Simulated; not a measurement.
# C₃H₅OSi radical: inputs that go wrong

3 inputs were typed for C₃H₅OSi radical. Each is run as it stands; the log then has to tell whether the result can be used.

Program: an electronic-structure code, Gaussian basis. Level of theory: the settings change from run to run. These are calculated values, not measurements.

## Step 1: The relaxed structure

The structure was relaxed beforehand with PBE0-D4 in a triple-zeta def2 set.

SMILES `C#C[SiH]OC`, 10 atoms, charge 0, spin multiplicity 2.

Atoms are counted from 1 here; the program's logs count them from 0.

Bond lengths: C1–C2 1.210 Å, C1–H6 1.066 Å, C2–Si3 1.818 Å, Si3–O4 1.639 Å, Si3–H7 1.483 Å, O4–C5 1.411 Å, C5–H8 1.095 Å, C5–H9 1.095 Å, C5–H10 1.091 Å. Angles: C2–C1–H6 179.2°, C1–C2–Si3 173.4°, C2–Si3–O4 111.6°, C2–Si3–H7 111.2°, O4–Si3–H7 106.6°, Si3–O4–C5 125.1°, O4–C5–H8 111.4°, O4–C5–H9 111.0°, O4–C5–H10 107.9°, H8–C5–H9 108.8°, H8–C5–H10 108.9°, H9–C5–H10 108.7°.

## Step 2: Input 1

in.yaml reads:

```yaml
crystal:
  periodic: [false, false, false]
  atoms:
    - {symbol: C, position_ang: [-0.838816, -2.331697, 0.733002]}
    - {symbol: C, position_ang: [0.023801, -1.487197, 0.650463]}
    - {symbol: Si, position_ang: [1.377447, -0.312281, 0.347750]}
    - {symbol: O, position_ang: [0.809265, 1.187104, 0.009436]}
    - {symbol: C, position_ang: [-0.269496, 1.469624, -0.854536]}
    - {symbol: H, position_ang: [-1.599734, -3.073292, 0.821105]}
    - {symbol: H, position_ang: [2.247441, -0.177346, 1.541732]}
    - {symbol: H, position_ang: [-1.138105, 0.843813, -0.626714]}
    - {symbol: H, position_ang: [0.013750, 1.313077, -1.900188]}
    - {symbol: H, position_ang: [-0.542353, 2.516996, -0.719149]}
basis:
  gaussian: {orbitals: ANO-RCC-VTZP}
magnetization: {spin_polarized: true, initial_magnetization: 2}
hamiltonian: {xc: {name: revPBE0}, dispersion: d3bjatm}
scf: {lower_state_search: off}
output: {forces: true}
```

Launch:

```bash
$ dft run in.yaml --threads 4 --pin off --events-out ev --progress --plain --max-ram 10444MiB
```

The program printed:

```text
Error: a molecule whose nuclei and cores have a total charge of 45 cannot have a net charge of 0 together with 2 unpaired electrons
```

Run time: 0.05 s. Hardware: 4 threads of Arm Neoverse V2, shared host.

Diagnosis: Refused before any calculation. The number of unpaired electrons doesn't fit the electron count. Cure: make charge and initial_magnetization agree: an even electron count takes an even number of unpaired electrons.

## Step 3: Input 2

in.yaml reads:

```yaml
crystal:
  periodic: [false, false, false]
  atoms:
    - {symbol: Xx, position_ang: [-0.838816, -2.331697, 0.733002]}
    - {symbol: C, position_ang: [0.023801, -1.487197, 0.650463]}
    - {symbol: Si, position_ang: [1.377447, -0.312281, 0.347750]}
    - {symbol: O, position_ang: [0.809265, 1.187104, 0.009436]}
    - {symbol: C, position_ang: [-0.269496, 1.469624, -0.854536]}
    - {symbol: H, position_ang: [-1.599734, -3.073292, 0.821105]}
    - {symbol: H, position_ang: [2.247441, -0.177346, 1.541732]}
    - {symbol: H, position_ang: [-1.138105, 0.843813, -0.626714]}
    - {symbol: H, position_ang: [0.013750, 1.313077, -1.900188]}
    - {symbol: H, position_ang: [-0.542353, 2.516996, -0.719149]}
basis:
  gaussian: {orbitals: def2-mTZVPP}
magnetization: {spin_polarized: true, initial_magnetization: 1}
hamiltonian: {xc: {name: PBE-QIDH}}
accuracy: high
scf: {lower_state_search: full}
```

The command is unchanged.

The program printed:

```text
Error: YAML parse error: error: line 4 column 16: `Xx` is not an element symbol (H … Og, case-exact)
 --> <input>:4:16
  |
2 |   periodic: [false, false, false]
3 |   atoms:
4 |     - {symbol: Xx, position_ang: [-0.838816, -2.331697, 0.733002]}
  |                ^ `Xx` is not an element symbol (H … Og, case-exact)
5 |     - {symbol: C, position_ang: [0.023801, -1.487197, 0.650463]}
6 |     - {symbol: Si, position_ang: [1.377447, -0.312281, 0.347750]}
  |
```

It took 0.05 s on 4 threads of Arm Neoverse V2, shared host.

What is wrong: The program refused the input. An element symbol is wrong. Fix: correct the symbol.

## Step 4: Input 3

in.yaml reads:

```yaml
crystal:
  periodic: [false, false, false]
  atoms:
    - {symbol: C, position_ang: [-0.785172, -2.191180, 0.726808]}
    - {symbol: C, position_ang: [0.072468, -1.634025, 0.729285]}
    - {symbol: Si, position_ang: [1.434688, -0.292169, 0.261365]}
    - {symbol: O, position_ang: [0.797043, 1.214256, -0.041101]}
    - {symbol: C, position_ang: [-0.241192, 1.461332, -0.965682]}
    - {symbol: H, position_ang: [-1.694250, -3.031643, 0.941633]}
    - {symbol: H, position_ang: [2.220171, -0.177084, 1.594116]}
    - {symbol: H, position_ang: [-1.231692, 0.731796, -0.717671]}
    - {symbol: H, position_ang: [-0.026492, 1.267116, -1.814176]}
    - {symbol: H, position_ang: [-0.398876, 2.486544, -0.772148]}
basis:
  gaussian: {orbitals: def2-SVPD, final_grid: {core_spheres: 20, valence_spheres: 16, degree: 47}}
total_charge: -1
hamiltonian: {xc: {name: wB97X-D}}
output: {forces: true}
```

Launched as before.

The program printed:

```text
Error: YAML parse error: error: line 17 column 19: hamiltonian.xc: no functional is named "wB97X-D"; the names, which are not case-sensitive, are SVWN5, SPW92, PBE, PBE0, PBEsol, revPBE, revPBE0, RPBE, rPW86-PBE, HSE06, wPBEh, LC-wPBE, HISS, HF, BLYP, B3LYP, B3LYP5, BHLYP, CAM-B3LYP, r2SCAN, r2SCANh, r2SCAN0, r2SCAN50, B97, wB97, wB97X, wB97X-V, B97M-V, wB97M-V, B2PLYP, B2GP-PLYP, PBE0-DH, PBE-QIDH
  --> <input>:17:19
   |
15 |   gaussian: {orbitals: def2-SVPD, final_grid: {core_spheres: 20, valence_spheres: 1…
16 | total_charge: -1
17 | hamiltonian: {xc: {name: wB97X-D}}
   |                   ^ hamiltonian.xc: no functional is named "wB97X-D"; the names, which are not case-sensitive, are SVWN5, SPW92, PBE, PBE0, PBEsol, revPBE, revPBE0, RPBE, rPW86-PBE, HSE06, wPBEh, LC-wPBE, HISS, HF, BLYP, B3LYP, B3LYP5, BHLYP, CAM-B3LYP, r2SCAN, r2SCANh, r2SCAN0, r2SCAN50, B97, wB97, wB97X, wB97X-V, B97M-V, wB97M-V, B2PLYP, B2GP-PLYP, PBE0-DH, PBE-QIDH
18 | output: {forces: true}
   |
```

Wall time 0.05 s (4 threads of Arm Neoverse V2, shared host).

**Diagnosis.** Refused before any calculation. The method's name isn't one that the program takes here. It also asks for charge -1 and multiplicity 1, another species or state than the molecule above. Its coordinates are also moved off the relaxed structure (shortest distance 0.90 Å, against 1.07 Å), and have to be restored too. Fix: name a functional that the program knows, and set charge and spin to those of the species named.

## Step 5: How the tries ended

```csv
input,level,ended,cause,time
1,revPBE0/ANO-RCC-VTZP,refused,the number of unpaired electrons doesn't fit the electron count,0.05 s
2,PBE-QIDH/def2-mTZVPP,refused,an element symbol is wrong,0.05 s
3,wB97X-D/def2-SVPD,refused,the method's name isn't one that the program takes here,0.05 s
```

In words: 3 refused. A refusal costs next to no computing time.
